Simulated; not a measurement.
**Numerical settings for Po³³⁺**

Aim: see which numerical settings matter for the polonium ion Po33+. Each run changes a setting or two against a run with the defaults. The defaults are a mesh step of 0.008 in ln r, a mesh end at 40 bohr or more, Anderson mixing 0.5 over 9 steps and a tight residual threshold, with the energy settled to 1e-9 hartree as well; every run has a cap on iterations.

The numbers are computed with a radial shooting solver on a logarithmic mesh, Libxc functionals (Dirac Kohn-Sham, PBEsol, spin-unpolarised, spherical densities, point nucleus; open shells are shared between the two j in proportion to 2j + 1), except any that are marked as measured or tabulated.

## 1. Starting point

| Item | Value |
| --- | --- |
| element | polonium (Z = 84) |
| charge | +33 |
| electrons | 51 |
| configuration | [Kr] 4d10 4f5 |

Outer shells as boxes (Hund's rule):

Po³³⁺
```
[Kr] core
4d [↑↓][↑↓][↑↓][↑↓][↑↓]
4f [↑ ][↑ ][↑ ][↑ ][↑ ][  ][  ]
```

## 2. Default settings

Settings of this run:

```text
Z 84
configuration [Kr] 4d10 4f5
relativity Dirac
functional pbe_sol,pbe_sol
spin unpolarised
j_filling average
nucleus point
c 137.035999084
max_iterations 66
```

Command:

```sh
$ python run_ks.py task.json out
```

This one command runs every case of the session in turn.

## 3. Mesh step in ln r 0.12

Settings, as their differences from step 2:

```diff
@@ -8,2 +8,3 @@
 c 137.035999084
+mesh_step 0.12
 max_iterations 66
```

## 4. Mesh step in ln r 0.012

Settings, as their differences from step 3:

```diff
@@ -8,3 +8,3 @@
 c 137.035999084
-mesh_step 0.12
+mesh_step 0.012
 max_iterations 66
```

## 5. Mesh step in ln r 0.005

Settings, as their differences from step 4:

```diff
@@ -8,3 +8,3 @@
 c 137.035999084
-mesh_step 0.012
+mesh_step 0.005
 max_iterations 66
```

## 6. Mesh end (bohr) 20

Settings, as their differences from step 5:

```diff
@@ -8,3 +8,3 @@
 c 137.035999084
-mesh_step 0.005
+mesh_end 20
 max_iterations 66
```

## 7. Mesh end (bohr) 400

Settings, as their differences from step 6:

```diff
@@ -8,3 +8,3 @@
 c 137.035999084
-mesh_end 20
+mesh_end 400
 max_iterations 66
```

## 8. Residual threshold 1e-05

Settings, as their differences from step 7:

```diff
@@ -8,3 +8,3 @@
 c 137.035999084
-mesh_end 400
+threshold 1e-05
 max_iterations 66
```

## 9. Residual threshold 1e-13

Settings, as their differences from step 8:

```diff
@@ -8,3 +8,3 @@
 c 137.035999084
-threshold 1e-05
+threshold 1e-13
 max_iterations 66
```

## 10. Mixing 1

Settings, as their differences from step 9:

```diff
@@ -8,3 +8,3 @@
 c 137.035999084
-threshold 1e-13
+mixing 1
 max_iterations 66
```

## 11. Mixing history 1, mixing 0.8

Settings, as their differences from step 10:

```diff
@@ -8,3 +8,4 @@
 c 137.035999084
-mixing 1
+history 1
+mixing 0.8
 max_iterations 66
```

## 12. Mixing history 1, mixing 0.5

Settings, as their differences from step 11:

```diff
@@ -9,3 +9,3 @@
 history 1
-mixing 0.8
+mixing 0.5
 max_iterations 66
```

## 13. Mixing history 20

Settings, as their differences from step 12:

```diff
@@ -8,4 +8,3 @@
 c 137.035999084
-history 1
-mixing 0.5
+history 20
 max_iterations 66
```

## 14. Iteration cap 5

Settings, as their differences from step 13:

```diff
@@ -8,3 +8,2 @@
 c 137.035999084
-history 20
-max_iterations 66
+max_iterations 5
```

**Question.** What will these runs give? Wanted: for each run, setting; iterations; converged; change of E.

As calculated:

| setting | mesh points | iterations | converged | change of E (mhartree) | time |
| --- | --- | --- | --- | --- | --- |
| Default settings | 2476 | 14 | yes | 0 | 0.17 s |
| mesh step in ln r 0.12 | 166 | 4 | no | - | 0.01 s |
| mesh step in ln r 0.012 | 1651 | 14 | yes | 0 | 0.12 s |
| mesh step in ln r 0.005 | 3962 | 14 | yes | 0 | 0.26 s |
| mesh end (bohr) 20 | 2390 | 14 | yes | 0 | 0.17 s |
| mesh end (bohr) 400 | 2764 | 14 | yes | 0 | 0.18 s |
| residual threshold 1e-05 | 2476 | 9 | yes | 0 | 0.14 s |
| residual threshold 1e-13 | 2476 | 19 | yes | 0 | 0.2 s |
| mixing 1 | 2476 | 10 | yes | 0 | 0.14 s |
| mixing history 1, mixing 0.8 | 2476 | 15 | yes | 0 | 0.17 s |
| mixing history 1, mixing 0.5 | 2476 | 32 | yes | 0 | 0.31 s |
| mixing history 20 | 2476 | 20 | yes | 0 | 0.22 s |
| iteration cap 5 | 2476 | 5 | no | - | 0.07 s |

What this shows: A zero stands for a change under the printed digits. No run that converges misses the default energy by more than 1 mhartree. Not converged or rejected: mesh step in ln r 0.12; iteration cap 5.

Cost: 13 timed runs behind this (2 unconverged or failed) lasted 0.01 to 0.31 s of wall time each (median 0.17 s), on one thread of Arm Neoverse N1. The hosts were shared with other jobs, which can slow a run.
